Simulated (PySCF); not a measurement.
# C₃H₈Si: runs on many settings, part 2 of 2

PySCF 2.14.0. Atoms count from 0. Earlier steps stand in the parts before.

## 5. Spin-spin couplings: wB97X/IGLO-II

The job: settings as JSON, then the geometry in Å.

```
{"job": {"kind": "j", "xc": "wB97X", "basis": "IGLO-II", "scf": {"guess": "huckel", "conv": 1e-06}}, "charge": 0, "multiplicity": 1}
C     -0.638009     1.440605     0.382157
C     -0.201480     0.221173     0.097546
C     -1.066205    -0.982761     0.323181
Si     1.520281    -0.107052    -0.606659
H     -0.029473     2.315606     0.224759
H     -1.623919     1.621869     0.786329
H     -0.579979    -1.669140     1.015633
H     -2.038270    -0.707577     0.729192
H     -1.217050    -1.516683    -0.614563
H      2.240693     1.155394    -0.769454
H      1.385418    -0.780437    -1.902885
H      2.249193    -0.991683     0.308737
```

Level: wB97X/IGLO-II indirect spin-spin coupling, non-relativistic, gas phase.

Output:

```text
final grid: 88528 points
cycle   1  E = -408.0883875228  dE = -1.354e+00  |g| = 1.436e+00  |ddm| = 2.541e+00
cycle   2  E = -408.2817415811  dE = -1.934e-01  |g| = 1.058e+00  |ddm| = 1.662e+00
cycle   3  E = -408.5694973154  dE = -2.878e-01  |g| = 1.465e-01  |ddm| = 9.045e-01
cycle   4  E = -408.5735481869  dE = -4.051e-03  |g| = 6.083e-02  |ddm| = 1.323e-01
cycle   5  E = -408.5744269783  dE = -8.788e-04  |g| = 1.099e-02  |ddm| = 5.297e-02
cycle   6  E = -408.5744571624  dE = -3.018e-05  |g| = 2.684e-03  |ddm| = 1.433e-02
cycle   7  E = -408.5744592986  dE = -2.136e-06  |g| = 6.836e-04  |ddm| = 5.173e-03
cycle   8  E = -408.5744594813  dE = -1.826e-07  |g| = 2.788e-04  |ddm| = 1.340e-03
converged SCF energy = -408.5744594813

Indirect spin-spin couplings (Hz)
  i      j    bonds     total        FC       PSO       DSO        SD
  0 C    1 C    1     66.234    75.712    -9.656     0.177         -
  0 C    2 C    2      0.386     0.766    -0.334    -0.047         -
  0 C    3 Si   2     -7.291    -7.177    -0.067     0.031    -0.079
  0 C    4 H    1    137.713   137.016     0.047     0.651         -
  0 C    5 H    1    137.419   136.805    -0.039     0.653         -
  0 C    6 H    3      6.662     6.834     0.231    -0.403         -
  0 C    7 H    3      8.844     9.216    -0.390     0.018         -
  0 C    8 H    3      6.639     6.811     0.231    -0.403         -
  0 C    9 H    3      1.716     1.854    -0.137    -0.001         -
  0 C   10 H    3      3.592     3.691     0.242    -0.341         -
  0 C   11 H    3      3.600     3.699     0.243    -0.342         -
  1 C    2 C    1     33.655    34.499    -1.052     0.209         -
  1 C    3 Si   1    -70.151   -70.340     1.696    -0.096    -1.410
  1 C    4 H    2      0.774     2.606    -1.408    -0.425         -
  1 C    5 H    2     -3.239    -1.309    -1.472    -0.458         -
  1 C    6 H    2     -6.720    -6.678     0.030    -0.072         -
  1 C    7 H    2     -4.871    -4.570    -0.148    -0.153         -
  1 C    8 H    2     -6.743    -6.701     0.029    -0.071         -
  1 C    9 H    2      3.687     3.911    -0.051    -0.172         -
  1 C   10 H    2      2.266     2.352     0.045    -0.131         -
  1 C   11 H    2      2.253     2.339     0.044    -0.130         -
  2 C    3 Si   2     -8.185    -8.367     0.086     0.013     0.084
  2 C    4 H    3     12.413    12.519     0.407    -0.513         -
  2 C    5 H    3      9.814     9.973    -0.132    -0.026         -
  2 C    6 H    1    108.462   106.802     0.976     0.683         -
  2 C    7 H    1    112.171   110.658     0.829     0.684         -
  2 C    8 H    1    107.925   106.266     0.976     0.683         -
  2 C    9 H    3      5.010     5.114     0.314    -0.417         -
  2 C   10 H    3      0.334     0.335     0.047    -0.049         -
  2 C   11 H    3      0.340     0.341     0.047    -0.048         -
  3 Si   4 H    3     -9.872    -9.926     0.020     0.011     0.023
  3 Si   5 H    3    -15.720   -15.727    -0.311     0.324    -0.006
  3 Si   6 H    3     -2.992    -3.064     0.003     0.020     0.048
  3 Si   7 H    3    -11.659   -11.577    -0.314     0.301    -0.070
  3 Si   8 H    3     -2.995    -3.067     0.003     0.020     0.049
  3 Si   9 H    1   -181.845  -182.077     0.732    -0.166    -0.333
  3 Si  10 H    1   -176.041  -176.236     0.675    -0.166    -0.313
  3 Si  11 H    1   -176.255  -176.450     0.676    -0.166    -0.315
  4 H    5 H    2     -1.910    -1.954     3.346    -3.302         -
  4 H    6 H    4     -2.695    -2.495     1.556    -1.756         -
  4 H    7 H    4     -0.354    -0.140     1.501    -1.715         -
  4 H    8 H    4     -2.691    -2.491     1.555    -1.755         -
  4 H    9 H    4      0.212     0.038    -1.141     1.315         -
  4 H   10 H    4     -0.993    -0.694     0.841    -1.140         -
  4 H   11 H    4     -0.980    -0.681     0.846    -1.145         -
  5 H    6 H    4     -2.889    -2.705     1.035    -1.219         -
  5 H    7 H    4     -0.251    -0.319    -1.490     1.558         -
  5 H    8 H    4     -2.880    -2.696     1.037    -1.222         -
  5 H    9 H    4     -0.304    -0.151     1.117    -1.269         -
  5 H   10 H    4     -0.417    -0.190     1.166    -1.394         -
  5 H   11 H    4     -0.399    -0.171     1.165    -1.393         -
  6 H    7 H    2    -11.947   -11.921     2.548    -2.575         -
  6 H    8 H    2    -16.415   -16.444     2.479    -2.450         -
  6 H   10 H    4     -0.909    -0.786     0.443    -0.566         -
  6 H   11 H    4     -0.644    -0.770    -0.804     0.930         -
  7 H    8 H    2    -11.950   -11.923     2.550    -2.577         -
  7 H    9 H    4      2.593     2.823     1.255    -1.485         -
  7 H   10 H    4     -0.374    -0.250     1.097    -1.220         -
  7 H   11 H    4     -0.371    -0.248     1.097    -1.220         -
  8 H   10 H    4     -0.649    -0.775    -0.801     0.927         -
  8 H   11 H    4     -0.902    -0.781     0.438    -0.560         -
  9 H   10 H    2      2.678     3.298     1.569    -2.189         -
  9 H   11 H    2      2.739     3.362     1.577    -2.199         -
 10 H   11 H    2      1.687     2.263     1.491    -2.067         -
```

Wall time 15 s (1 thread of Arm Neoverse V1, shared host); peak memory 0.64 GiB.

Couplings of 1 Hz or more, nine at most for each number of bonds, with means over like pairs (isotopes 13C, 1H, 29Si):

```csv
pair,bonds,J (Hz),Fermi contact (Hz),dihedral (°)
Si3–H9,1,-178.0,-178.3,–
C0–H4,1,137.7,137.0,–
C0–H5,1,137.4,136.8,–
C2–H6,1,109.5,107.9,–
C1–Si3,1,-70.2,-70.3,–
C0–C1,1,66.2,75.7,–
C1–C2,1,33.7,34.5,–
H6–H7,2,-13.4,-13.4,–
C2–Si3,2,-8.2,-8.4,–
C0–Si3,2,-7.3,-7.2,–
C1–H6,2,-6.1,-6.0,–
C1–H5,2,-3.2,-1.3,–
C1–H9,2,2.7,2.9,–
H9–H10,2,2.4,3.0,–
H4–H5,2,-1.9,-2.0,–
Si3–H5,3,-15.7,-15.7,-180
C2–H4,3,12.4,12.5,-180
Si3–H4,3,-9.9,-9.9,0
C2–H5,3,9.8,10.0,0
C0–H6,3,7.4,7.6,–
Si3–H6,3,-5.9,-5.9,–
C0–H9,3,3.0,3.1,–
C2–H9,3,1.9,1.9,–
H5–H6,4,-2.0,-1.9,–
H4–H6,4,-1.9,-1.7,–
```

The spin-dipole term was solved for some atoms only; pairs without it lack that part.

Joined with the shifts from before (PBE0/pcSseg-1, scaled to CDCl3 for protons on carbon, raw for the others), the couplings predict the line list below for 600 MHz.

1H NMR δ 5.83 (quint, J = 2.0 Hz, 1H), 5.54 (quint, J = 1.9 Hz, 1H), 4.13 (s, 3H), 2.05 (t, J = 2.0 Hz, 3H).

## 6. Shielding tensors: HSE06/def2-TZVPP

Settings changed since step 5:

```diff
@@ -1,4 +1,4 @@
-{"job": {"kind": "j", "xc": "wB97X", "basis": "IGLO-II", "scf": {"guess": "huckel", "conv": 1e-06}}, "charge": 0, "multiplicity": 1}
+{"job": {"kind": "nmr", "xc": "HSE06", "basis": "def2-TZVPP", "pop": false, "scf": {"max_cycle": 77}}, "charge": 0, "multiplicity": 1}
 C     -0.638009     1.440605     0.382157
-C     -0.201480     0.221173     0.097546
+C      0.235049    -0.998259    -0.187065
 C     -1.066205    -0.982761     0.323181
```

Method: GIAO HSE06/def2-TZVPP NMR shielding, non-relativistic, gas phase.

Output:

```text
final grid: 88528 points
cycle   1  E = -407.8627691820  dE =  4.847e-01  |g| = 4.016e-01  |ddm| = 2.613e+00
cycle   2  E = -406.9908134682  dE =  8.720e-01  |g| = 1.383e+00  |ddm| = 1.955e+00
cycle   3  E = -407.8710315414  dE = -8.802e-01  |g| = 3.422e-01  |ddm| = 2.091e+00
cycle   4  E = -407.9054579032  dE = -3.443e-02  |g| = 1.010e-01  |ddm| = 7.279e-01
cycle   5  E = -407.3251003114  dE =  5.804e-01  |g| = 1.057e+00  |ddm| = 1.881e+00
cycle   6  E = -407.3195062518  dE =  5.594e-03  |g| = 1.061e+00  |ddm| = 1.874e-02
cycle   7  E = -407.3203114505  dE = -8.052e-04  |g| = 1.061e+00  |ddm| = 6.808e-03
cycle   8  E = -407.3230818499  dE = -2.770e-03  |g| = 1.060e+00  |ddm| = 3.936e-02
cycle   9  E = -407.3220507921  dE =  1.031e-03  |g| = 1.061e+00  |ddm| = 4.624e-03
cycle  10  E = -407.3555553445  dE = -3.350e-02  |g| = 1.037e+00  |ddm| = 1.162e-01
cycle  11  E = -407.9080114922  dE = -5.525e-01  |g| = 5.862e-02  |ddm| = 1.887e+00
cycle  12  E = -407.9101677848  dE = -2.156e-03  |g| = 7.658e-02  |ddm| = 5.313e-01
cycle  13  E = -407.8895714793  dE =  2.060e-02  |g| = 2.377e-01  |ddm| = 3.864e-01
cycle  14  E = -407.9031950645  dE = -1.362e-02  |g| = 1.514e-01  |ddm| = 1.498e-01
cycle  15  E = -407.9107570594  dE = -7.562e-03  |g| = 6.377e-02  |ddm| = 1.390e-01
cycle  16  E = -407.9117172172  dE = -9.602e-04  |g| = 4.058e-02  |ddm| = 4.435e-02
cycle  17  E = -407.9123097873  dE = -5.926e-04  |g| = 1.134e-02  |ddm| = 4.612e-02
cycle  18  E = -407.9123591208  dE = -4.933e-05  |g| = 3.647e-03  |ddm| = 1.473e-02
cycle  19  E = -407.9123639793  dE = -4.858e-06  |g| = 1.240e-03  |ddm| = 4.147e-03
cycle  20  E = -407.9123645921  dE = -6.128e-07  |g| = 1.206e-04  |ddm| = 2.271e-03
cycle  21  E = -407.9123645967  dE = -4.652e-09  |g| = 7.545e-05  |ddm| = 2.055e-04
cycle  22  E = -407.9123645991  dE = -2.405e-09  |g| = 1.400e-05  |ddm| = 1.312e-04
cycle  23  E = -407.9123645992  dE = -7.321e-11  |g| = 1.936e-05  |ddm| = 9.149e-05
converged SCF energy = -407.9123645992

GIAO shielding tensors (ppm)
atom      isotropic    diamagn.    paramagn.     s11        s22        s33       span
  0 C      699.849     260.504     439.345   -253.654    224.053   2129.149   2382.803
  1 C     -548.263     255.374    -803.637  -1429.342   -246.078     30.631   1459.973
  2 C       78.899     247.448    -168.548    -46.228    103.014    179.912    226.139
  3 Si     438.215     882.748    -444.534    363.184    401.153    550.307    187.123
  4 H       61.230      32.744      28.486      9.945     27.263    146.480    136.535
  5 H       68.480      32.861      35.619     20.046     26.995    158.400    138.353
  6 H       22.111      26.909      -4.798      7.132     22.363     36.839     29.706
  7 H       18.072      28.665     -10.592      2.192     24.804     27.221     25.029
  8 H       21.854      26.989      -5.136      9.709     18.751     37.102     27.394
  9 H       24.856      29.934      -5.079     19.497     23.360     31.710     12.212
 10 H       24.061      29.611      -5.550     14.557     26.902     30.725     16.169
 11 H       23.509      29.474      -5.965     11.933     27.152     31.442     19.510
```

Wall time 60 s (1 thread of Arm Neoverse V1, shared host); peak memory 0.96 GiB.

It converged, yet the result is unsound: one atom of the first bond was moved so that the bond is 2.0 times as long. Its HOMO lies at -4.44 eV, against -7.57 eV in step 2 (PBE0/pcSseg-1), a different level, so the two don't compare directly.

## 7. Side by side: NMR shifts

Shifts (ppm) of some atoms, chosen among heavy atoms and hydrogens apart, means over like atoms, with basis size and wall time:

```
          run     C1     C0    C2    H5    H4    H9    Si3  functions   time
PBE0/pcSseg-1  148.6  136.6  28.3  6.07  5.77  4.13  -69.1        115   11 s
  PW91/STO-3G  111.6  105.8  26.5  5.31  5.18  2.07  -82.6         32  2.2 s
```

## 8. Outcome

This closing draws on all 2 parts.

| quantity | value |
| --- | --- |
| 13C shifts against TMS (PBE0/pcSseg-1) | 148.6, 136.6, 28.3 ppm |
| 1H shifts against TMS (PBE0/pcSseg-1, means over atoms taken as alike) | 6.07, 5.77, 4.13, 2.07 ppm |
| 29Si shifts against TMS (PBE0/pcSseg-1) | -69.1 ppm |
| surface potential, least and greatest | -0.57 V and 0.84 V |
| lowest singlet (PBE0/def2-SVPD) | 6.82 eV (182 nm), f = 0.002 |
| brightest single state of those computed | state 3, 7.10 eV, f = 0.387 |
| lowest triplet | 4.26 eV |
| largest coupling of the table (wB97X/IGLO-II) | 1J(Si,H) Si3–H9, -178.0 Hz |
| range of the shift of C1 | 111.6 to 148.6 ppm |
| property runs in this session | 5, of which 0 failed and 2 gave unsound results |

**Reading.** Single values in the summary come from the first run of each kind that ended normally (PBE0/pcSseg-1; PBE0/def2-SVPD; wB97X/IGLO-II), which need not be the best level. C1 (fully substituted alkene carbon) lies farthest downfield among carbon, at 148.6 ppm; an sp2 carbon of a C=C bond. At PBE0/pcSseg-1: The largest span, 254 ppm, is at C1, where the paramagnetic term is -223 ppm. The lowest singlet, at 6.82 eV, is HOMO−1→LUMO 0.85, HOMO→LUMO+1 0.10 and is weak; of the 6 states computed, the strongest absorption comes from state 3 at 7.10 eV. The lowest triplet lies 2.56 eV below the lowest singlet (triplets in Tamm-Dancoff, singlets in full TDDFT). Of the pairs tabulated at wB97X/IGLO-II, Si3–H9 (mean over like pairs) couples most strongly (-178.0 Hz; Fermi contact -178.3 Hz). Across the 2 runs the shift of C1 moves most, between 111.6 (PW91/STO-3G) and 148.6 ppm (PBE0/pcSseg-1). A minimal basis is unusable for shieldings, so that end is no result.
